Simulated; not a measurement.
# K5H12Pt3: the cost of one run

Method: DFT PBE, scalar-relativistic, plane waves, PAW.

3 further runs of the same task are left out: 1 that didn't finish, 2 set aside as unsound or not needed.

## (1) The starting structure

The structure is orthorhombic, space group Imm2 (No. 44). Conventional cell: a = 5.828 Å, b = 17.485 Å, c = 7.802 Å, α = 90.00°, β = 90.00°, γ = 90.00°. K (site symmetry m) has 8 H at 2.87 Å as nearest neighbours. K (site symmetry mm2) is surrounded by 8 H at 2.87 Å. Around H (site symmetry 1) lie 1 Pt at 1.66 Å. Around Pt (site symmetry m) lie 4 H at 1.66 Å. Pt (site symmetry mm2) has 4 H at 1.66 Å as nearest neighbours.

The input asks for a charge of -1 e on the cell.

As a file:

```cif
data_structure
_symmetry_space_group_name_H-M 'P 1'
_symmetry_Int_Tables_number 1
_cell_length_a 5.8284
_cell_length_b 7.8018
_cell_length_c 10.0071
_cell_angle_alpha 112.943
_cell_angle_beta 106.931
_cell_angle_gamma 90.000
_cell_volume 397.55
loop_
_atom_site_label
_atom_site_type_symbol
_atom_site_fract_x
_atom_site_fract_y
_atom_site_fract_z
_atom_site_occupancy
K1 K 0.16667 0.41667 0.33333 1
K2 K 0.83333 0.08333 0.66667 1
K3 K 0.16667 0.91667 0.33333 1
K4 K 0.83333 0.58333 0.66667 1
K5 K 0.50000 0.25000 0.00000 1
H1 H 0.19912 0.40044 0.80088 1
H2 H 0.86579 0.06711 0.13421 1
H3 H 0.53245 0.73377 0.46755 1
H4 H 0.26843 0.06711 0.13421 1
H5 H 0.93509 0.73377 0.46755 1
H6 H 0.60176 0.40044 0.80088 1
H7 H 0.80088 0.59956 0.19912 1
H8 H 0.46755 0.26623 0.53245 1
H9 H 0.13421 0.93289 0.86579 1
H10 H 0.39824 0.59956 0.19912 1
H11 H 0.06491 0.26623 0.53245 1
H12 H 0.73157 0.93289 0.86579 1
Pt1 Pt 0.66667 0.66667 0.33333 1
Pt2 Pt 0.33333 0.33333 0.66667 1
Pt3 Pt 0.00000 0.00000 0.00000 1
```

It goes back to an entry of the Materials Project, which need not be the stable form.

It is built from the cell relaxed beforehand with the same method (18.93 Å³/atom).

## (2) The vacancy and the jump

The supercell lacks one K atom, at fractional position (0.500, 0.750, 0.000), and holds 20 atoms and a charge of -1 e on a uniform background. Atom 5 (K), 3.90 Å away, is to jump into the empty site. The cell is fixed.

## (3) Relaxing around the vacancy

Input file input.yaml:

```yaml
crystal:
  lattice:
    - [5.8284078708, 0.0, 0.0]
    - [0.0, 0.0, -7.8018262564]
    - [-2.9142039354, 8.7426118061, 3.9009131282]
  atoms:
    - { symbol: K, position: [0.1666666667, 0.4166666667, 0.3333333333] }
    - { symbol: K, position: [0.8333333333, 0.0833333333, 0.6666666667] }
    - { symbol: K, position: [0.1666666667, 0.9166666667, 0.3333333333] }
    - { symbol: K, position: [0.8333333333, 0.5833333333, 0.6666666667] }
    - { symbol: K, position: [0.5, 0.25, 0.0] }
    - { symbol: H, position: [0.1991204715, 0.4004397642, 0.8008795285] }
    - { symbol: H, position: [0.8657871382, 0.0671064309, 0.1342128618] }
    - { symbol: H, position: [0.5324538048, 0.7337730976, 0.4675461952] }
    - { symbol: H, position: [0.2684257236, 0.0671064309, 0.1342128618] }
    - { symbol: H, position: [0.9350923903, 0.7337730976, 0.4675461952] }
    - { symbol: H, position: [0.601759057, 0.4004397642, 0.8008795285] }
    - { symbol: H, position: [0.8008795285, 0.5995602358, 0.1991204715] }
    - { symbol: H, position: [0.4675461952, 0.2662269024, 0.5324538048] }
    - { symbol: H, position: [0.1342128618, 0.9328935691, 0.8657871382] }
    - { symbol: H, position: [0.398240943, 0.5995602358, 0.1991204715] }
    - { symbol: H, position: [0.0649076097, 0.2662269024, 0.5324538048] }
    - { symbol: H, position: [0.7315742764, 0.9328935691, 0.8657871382] }
    - { symbol: Pt, position: [0.6666666667, 0.6666666667, 0.3333333333] }
    - { symbol: Pt, position: [0.3333333333, 0.3333333333, 0.6666666667] }
    - { symbol: Pt, position: [0.0, 1.0, 0.0] }
total_charge: -1
basis:
  ecutwfc: 420
kpoints:
  mp_grid: { grid: [4, 4, 4] }
hamiltonian:
  xc: pbe
scf:
  occupations: { method: gaussian, width: 0.05 }
output:
  forces: true
  stress: true
  eigenvalues: true
  write_density: true
  write_potential: true
  elf: true
  volumetric_format: npy
relax:
  adjacent_minimum: "off"
  f_tol: 0.02
  max_steps: 50
```

Started as:

```bash
> dft run input.yaml --threads 4 --pin off --max-ram 9216MiB --backend cpu --events-out ev --progress --plain --runs-dir out
```

**Question.** How long does this run take on 4 threads of Intel Xeon Platinum 8375C at 2.90GHz (Ice Lake), shared host, and how much memory does it need?

About 73 s, with a peak of 1.2 GiB.
